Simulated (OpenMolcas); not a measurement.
# F2Ga (SMILES [F][Ga][F]), step by step

Wanted: a series of 12 runs (UHF/ANO-R0, CASSCF(5,6)/ANO-R1, MC-PDFT[tBLYP](5,6)/ANO-R1, DMRG/ANO-R1, CASPT2(5,6)/ANO-R1, NEVPT2(5,6)/ANO-R1, MRACPF(5,6)/ANO-R1, MC-PDFT[tOPBE](5,6)/ANO-R1) of F2Ga. 

Program for the calculation: OpenMolcas 26.06.

## (1) The molecule

The species is F2Ga (3 atoms), typed as a doublet with charge 0. SMILES: `[F][Ga][F]`. The shape comes from GFN2-xTB, which is rough for such elements, and wasn't checked as a minimum.

Bond lengths: F1–Ga2 1.841 Å, Ga2–F3 1.841 Å. Angles: F1–Ga2–F3 136.8°.

## (2) The energy at UHF/ANO-R0 (sfX2C) (run 1)

step1.inp

```
* F2Ga Hartree-Fock
&gateway
coord
3
angstrom
F       -1.451920       0.566710      -0.742900
Ga       0.158720       0.401350       0.133750
F        1.293200      -0.968060       0.609160
basis=ANO-R0
group=NoSym
&seward
&scf
uhf
spin=2
prorbitals=1 2
```

On the command line:

```bash
$ export MOLCAS_MEM=1860
$ pymolcas step1.inp > step1.log
```

Output:

```text
--- Start Module: gateway ---

                                              &GATEWAY

                       available to each process: 1.9 GB of memory, 1 thread

++    Symmetry information:
      ---------------------

                    Character Table for C1

                             E
                    a        1  x, y, xy, Rz, z, xz, Ry, yz, Rx, I
--

++    Basis set information:
      ----------------------

      Basis set label: F.ANO-R...2S1P.

      Electronic valence basis set:
      ------------------
      Associated Effective Charge   9.000000 au
      Associated Actual Charge      9.000000 au
      Nuclear Model: Finite nucleus - Gaussian distribution
        Gaussian exponent, Xi/bohr**(-2):  5.35469E+08

      Shell  nPrim  nBasis  Cartesian Spherical Contaminant
         s      13       2        X
         p       8       1        X

      Basis set label: GA.ANO-R...4S3P1D.

[... 110 lines left out ...]
      Nuclear repulsion energy =  172.91483197
[... 42 lines left out ...]
++ Convergence information
                               UHF SCF        iterations: Energy and convergence statistics
[... 26 lines left out ...]
       Convergence after  19 Iterations
[... 3 lines left out ...]
 *                                             SCF/KS-DFT Program, Final results                                             *
 *                                                       Final Results                                                       *
[... 167 lines left out ...]
      Title: Natural orbitals
[... 24 lines left out ...]
   23   -0.5538    1.9838          9 GA2    4s     ( 0.698),    27 F3     2py    ( 0.421),

   24   -0.4630    1.9657          3 F1     2px    (-0.523),     5 F1     2pz    (-0.309),    27 F3     2py    ( 0.580),
[... 7 lines of this table left out ...]
   28    0.0765    0.0001         12 GA2    4px    (-0.478),    18 GA2    4pz    ( 0.861),

--

++    Molecular properties:
      ---------------------

      Charge (e):
                      =   -0.0000
      Dipole Moment (debye):
      Origin of the operator (angstrom)=    0.0741    0.1874    0.0625
                   X= -6.1010E-02               Y= -1.4431E-01               Z= -5.0280E-02           Total=  1.6455E-01
      Quadrupole Moment (debye*angstrom):
      Origin of the operator (angstrom)=    0.0741    0.1874    0.0625
                  XX= -2.8591E+01              XY=  2.2968E+00              XZ= -3.0431E+00              YY= -2.6561E+01
                  YZ=  8.3333E-01              ZZ= -2.4246E+01
      In traceless form (debye*angstrom)
                  XX= -3.1880E+00              XY=  3.4452E+00              XZ= -4.5647E+00              YY= -1.4175E-01
                  YZ=  1.2500E+00              ZZ=  3.3298E+00
--

--- Stop Module: scf /rc=_RC_ALL_IS_WELL_ ---
--- Module scf spent 1 second ---

.##################.
.# Happy landing! #.
.##################.

    Timing: Wall=3.14 User=2.38 System=0.69
```

Wall time 3.6 s (1 thread of Arm Neoverse V1, shared host); peak memory 0.41 GiB.

## (3) The energy at CASSCF(5,6)/ANO-R1 (sfX2C) (run 2)

step2.inp

```
* F2Ga CASSCF
>>> EXPORT MOLCAS_PRINT=2
&GATEWAY
Coord
3
angstrom
F       -1.451920       0.566710      -0.742900
Ga       0.158720       0.401350       0.133750
F        1.293200      -0.968060       0.609160
Basis = ANO-R0
Group = NoSym
&SEWARD
&RASSCF
FileOrb = $CurrDir/step1.UnaOrb
Spin = 2
Nactel = 5 0 0
Inactive = 22
Ras2 = 6
OrbListing = Nothing
>>> COPY $Project.RunFile RUNFIL1
>>> COPY $Project.RasOrb INPORB
&GATEWAY
Coord
3
angstrom
F       -1.451920       0.566710      -0.742900
Ga       0.158720       0.401350       0.133750
F        1.293200      -0.968060       0.609160
Basis = ANO-R1
Group = NoSym
&SEWARD
>>> COPY $Project.RunFile RUNFIL2
&EXPBAS
&RASSCF
FileOrb = $Project.ExpOrb
Spin = 2
Nactel = 5 0 0
Inactive = 22
Ras2 = 6
OrbListing = NoCore
```

On the command line:

```bash
$ export MOLCAS_MEM=1860
$ pymolcas step2.inp > step2.log
```

Output:

```text
--- Start Module: gateway ---

                                              &GATEWAY

                       available to each process: 1.9 GB of memory, 1 thread

++    Symmetry information:
      ---------------------

                    Character Table for C1

                             E
                    a        1  x, y, xy, Rz, z, xz, Ry, yz, Rx, I
--

++    Basis set information:
      ----------------------

      Basis set label: F.ANO-R...2S1P.

      Electronic valence basis set:
      ------------------
      Associated Effective Charge   9.000000 au
      Associated Actual Charge      9.000000 au
      Nuclear Model: Finite nucleus - Gaussian distribution
        Gaussian exponent, Xi/bohr**(-2):  5.35469E+08

      Shell  nPrim  nBasis  Cartesian Spherical Contaminant
         s      13       2        X
         p       8       1        X

      Basis set label: GA.ANO-R...4S3P1D.

[... 110 lines left out ...]
      Nuclear repulsion energy =  172.91483197
[... 86 lines left out ...]
      Note: transformation to natural orbitals
[... 11 lines left out ...]
      Natural orbitals and occupation numbers for root  1
[... 20 lines left out ...]
      Final state energy(ies):
[... 111 lines left out ...]
      Natural orbitals for root   1 are written to the RASORB.1 file
[... 255 lines left out ...]
      Convergence after 24 iterations
[... 12 lines left out ...]
      conf/sym  111111     Coeff  Weight
[... 15 lines left out ...]
      RASSCF energy for state  1                  -2141.43832556
[... 74 lines left out ...]
      Dipole Moment (debye):
[... 75 lines left out ...]
--

      Average orbitals are written to the RASORB file
      Natural orbitals for root   1 are written to the RASORB.1 file
      Spin density orbitals for root   1 are written to the SPDORB.1 file

--- Stop Module: rasscf /rc=_RC_ALL_IS_WELL_ ---
--- Module rasscf spent 4 seconds ---

.##################.
.# Happy landing! #.
.##################.

    Timing: Wall=14.06 User=11.66 System=2.15
```

It took 14 s on 1 thread of Arm Neoverse V1, shared host; peak memory 0.45 GiB.

Runs 3 to 10 aren't shown in full; the table further down has their settings and results.

## (4) A single-point energy at MC-PDFT[tOPBE](5,6)/ANO-R1 (sfX2C) (run 11)

step11.inp

```
>>> EXPORT MOLCAS_PRINT=2

&GATEWAY
 COORD
 3
 angstrom
 F       -1.451920       0.566710      -0.742900
 Ga       0.158720       0.401350       0.133750
 F        1.293200      -0.968060       0.609160
 BASIS=ANO-R1
 GROUP=NoSym

&SEWARD
 GRIDINPUT
 Grid=UltraFine
 End of Grid

&RASSCF
 FILEORB=$CurrDir/step2.RasOrb
 SPIN=2
 NACTEL=5 0 0
 INACTIVE=22
 RAS2=6
 ORBLISTING=NoCore

&MCPDFT
 KSDFT=T:OPBE
```

On the command line:

```bash
$ export MOLCAS_MEM=1860
$ pymolcas step11.inp > step11.log
```

Output, shortened:

```text
--- Start Module: gateway ---
[...]
      Natural orbitals and occupation numbers for root  1
[... 6 lines left out ...]
++    Final optimization conditions:
[... 13 lines left out ...]
      Final state energy(ies):
[...]
 ###    WARNING: Deprecation warning: KSDF should be replaced                ###
[... 75 lines left out ...]
++    MC-PDFT RESULTS, STATE 0001
[...]
::    MCPDFT root number  1 Total energy:  -2144.24801884
--- Stop Module: mcpdft /rc=_RC_ALL_IS_WELL_ ---
[...]
```

Run time: 9.6 s. Hardware: 1 thread of Arm Neoverse V1, shared host; peak memory 0.45 GiB.

## (5) The distorted shape: a single-point energy at NEVPT2(5,6)/ANO-R1 (sfX2C, pt2 variant SC-NEVPT2) (run 12)

step12.input

```
>>> EXPORT MOLCAS_PRINT=2

&GATEWAY
  Coord
  3
  angstrom
  F       -1.565356       0.703636      -0.790436
  Ga       0.045284       0.538276       0.086214
  F        1.293200      -0.968060       0.609160
  Basis=ANO-R1
  Group=NoSym

&SEWARD

&RASSCF
  FileOrb=$CurrDir/step2.RasOrb
  Spin=2
  Nactel=5 0 0
  Inactive=22
  Ras2=6
  OrbListing=NoCore

&CASPT2
  SC-NEVPT2
```

On the command line:

```bash
$ export MOLCAS_MEM=1860
$ pymolcas step12.input > step12.log
```

Output, shortened:

```text
--- Start Module: gateway ---
[...]
::    RASSCF root number  1 Total energy:  -2141.41958173
[...]
      Total energy:           -2141.7982514148
[...]
      E2 (Variational):          -0.3772157602
      Total energy:           -2141.7967974874
[...]
      Reference weight:           0.92340
[...]
::    SC-NEVPT2 Root  1     Total energy:  -2141.79679749
[...]
--- Stop Module: caspt2 /rc=_RC_ALL_IS_WELL_ ---
[...]
```

Run time: 10 s. Hardware: 1 thread of Arm Neoverse V1, shared host; peak memory 0.45 GiB.

## (6) All runs side by side

```
run                                                                                                  level      active rule  inactive  number of roots    partner   energy (Eh)  dipole moment (D) of the reference  wall time
  1                                                                                     UHF/ANO-R0 (sfX2C)                –         –                –       base  -2141.071646                                0.16      3.6 s
  2                                                                             CASSCF(5,6)/ANO-R1 (sfX2C)  frontier window        22                1       base  -2141.438326                                1.47       14 s
  3                                                  MC-PDFT[tBLYP](5,6)/ANO-R1 (sfX2C, hybrid share 0.25)  frontier window        22                1       base  -2143.288672                                1.47        9 s
  4                                                                DMRG/ANO-R1 (sfX2C, bond dimension 256)  frontier window        22                1       base  -2141.438326                                1.47       12 s
  5                                                                     CASSCF(5,6)/ANO-R1 (sfX2C, root 1)  frontier window        22                1       base  -2141.438326                                1.47       29 s
  6  CASPT2(5,6)/ANO-R1 (sfX2C, ipea shift 0.25 Eh, pt2 variant SS, second multiplicity 4, second roots 2)  frontier window        22                1       base  -2141.811273                                   –       17 s
  7                                                      NEVPT2(5,6)/ANO-R1 (sfX2C, pt2 variant PC-NEVPT2)  frontier window        22                1       base  -2141.818155                                1.47      8.7 s
  8                                                                             MRACPF(5,6)/ANO-R1 (sfX2C)  frontier window        22                1       base       crashed                                   –       17 s
  9                      CASPT2(5,6)/ANO-R1 (sfX2C, casscf solver NoQune, ipea shift 0 Eh, pt2 variant SS)  frontier window        22                1       base  -2141.813229                                1.47      8.4 s
 10                      CASPT2(5,6)/ANO-R1 (sfX2C, RICD fitting, ipea shift 0 Eh, pt2 variant SS, root 1)  frontier window        22                1       base  -2141.813027                                1.47       16 s
 11                                                                     MC-PDFT[tOPBE](5,6)/ANO-R1 (sfX2C)  frontier window        22                1       base  -2144.248019                                1.47      9.6 s
 12                                                      NEVPT2(5,6)/ANO-R1 (sfX2C, pt2 variant SC-NEVPT2)  frontier window        22                1  stretched  -2141.796797                                1.80       10 s
```

## (7) Results

```
                                       quantity           value
                  distorted shape: total energy  -2141.79680 Eh
distorted shape: dipole moment (CASSCF density)          1.80 D
```

All runs together took 2.6 min, the longest 29 s. 1 of the 12 runs gave no usable result.
